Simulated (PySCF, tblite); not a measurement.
**C₃H₇BrGe: geometry, infrared bands, NMR shifts and spin-spin couplings**

Wanted: the infrared bands, NMR shifts and spin-spin couplings of C₃H₇BrGe (`[GeH3][C@@H]1C[C@@H]1Br`), by calculation.

Programs: tblite 0.8.0 and PySCF 2.14.0, with density-fitted response routines of our own. Each step states its level of theory. These are calculated values for one molecule in the gas phase, unless marked as measured. Atoms count from 0, in the outputs and in this text.

### Step 1. The starting structure

12 atoms, charge 0, multiplicity 1; geometry from: force field or distance geometry start.

Bonds of the start (Å): Ge0–C1 1.92, C1–C2 1.50, C2–C3 1.52, C3–Br4 1.89, C3–C1 1.48, Ge0–H5 1.55, Ge0–H6 1.55, Ge0–H7 1.54, C1–H8 1.12, C2–H9 1.10, C2–H10 1.10, C3–H11 1.13.

### Step 2. Optimising the geometry with GFN2-xTB

The job: settings as JSON, then the geometry in Å.

```
{"job": {"kind": "relax", "xc": "GFN2-xTB", "basis": "xTB"}, "charge": 0, "multiplicity": 1}
Ge     1.677500     0.140900    -0.170300
C     -0.043400    -0.218600     0.610000
C     -1.068400    -0.734500    -0.348500
C     -1.256500     0.594300     0.362400
Br    -1.284400     2.141200    -0.719900
H      2.242300    -1.206300    -0.702300
H      2.676600     0.611100     0.924400
H      1.645500     1.157800    -1.325200
H     -0.037800    -0.774500     1.587700
H     -1.622700    -1.625000    -0.004200
H     -0.912400    -0.639500    -1.436100
H     -2.015100     0.552400     1.196000
```

Started as:

```console
$ OMP_NUM_THREADS=1 python probes_run.py task.json out
```

One launch serves the whole session: the jobs run in the order shown.

**Question.** This job is followed by: GFN2-xTB harmonic vibrations, gas phase; GIAO PBE0/pcSseg-1 NMR shielding, non-relativistic, gas phase; B3LYP/pcJ-1 Br:pcSseg-1 Ge:pcSseg-1 indirect spin-spin coupling, non-relativistic, gas phase. What will the session give for the following? strongest single infrared mode (GFN2-xTB); zero-point energy (GFN2-xTB); 13C shifts against TMS (PBE0/pcSseg-1); 1H shifts against TMS (PBE0/pcSseg-1, means over atoms taken as alike); 73Ge shifts against GeMe4 (PBE0/pcSseg-1); 79Br shifts against HBr (PBE0/pcSseg-1); surface potential, least and greatest; largest coupling of the table (B3LYP/pcSseg-1+pcJ-1).

**Answer**, as computed:

| quantity | value |
| --- | --- |
| strongest single infrared mode (GFN2-xTB) | 2092 cm⁻¹, 517 km/mol |
| zero-point energy (GFN2-xTB) | 52.0 kcal/mol |
| 13C shifts against TMS (PBE0/pcSseg-1) | 37.0, 18.0, 6.6 ppm |
| 1H shifts against TMS (PBE0/pcSseg-1, means over atoms taken as alike) | 3.76, 3.26, 1.34, 0.79, 0.62 ppm |
| 73Ge shifts against GeMe4 (PBE0/pcSseg-1) | -210 ppm |
| 79Br shifts against HBr (PBE0/pcSseg-1) | 409 ppm |
| surface potential, least and greatest | -0.65 V and 1.06 V |
| largest coupling of the table (B3LYP/pcSseg-1+pcJ-1) | 1J(C,H) C3–H11, 204.6 Hz |

What this shows: Relaxing lowered the energy by 0.357 eV in 78 steps; the close pair that moved most is Ge0–H6, from 1.555 to 1.491 Å. All 30 modes are real, so the xTB geometry is a minimum. The strongest single mode, at 2092 cm⁻¹, moves mainly H5. Unscaled tight-binding wavenumbers are off by several per cent, some by more. Its intensities can rank the bands wrongly. C3 stands next to heavy halogen, whose spin-orbit shielding this run leaves out, so the computed shift lies too far downfield, most of all for carbon beside Br or I. At PBE0/pcSseg-1: Shielding is most anisotropic at Br4 (span 1279 ppm, paramagnetic term -910 ppm). Of the pairs tabulated at B3LYP/pcSseg-1+pcJ-1, C3–H11 couples most strongly (204.6 Hz; Fermi contact 203.7 Hz). Couplings across rotatable bonds belong to this one conformer; where others are populated, the observed values are averages. Spin-orbit coupling is left out, which matters for shieldings and couplings at and beside the heavy atoms.

Time and hardware: 4 timed runs behind this (inputs of 12 atoms). Wall time on one thread of Arm Neoverse N1, for example: PBE0/pcSseg-1 NMR shielding in PySCF, 49 s. The hosts were shared with other jobs.
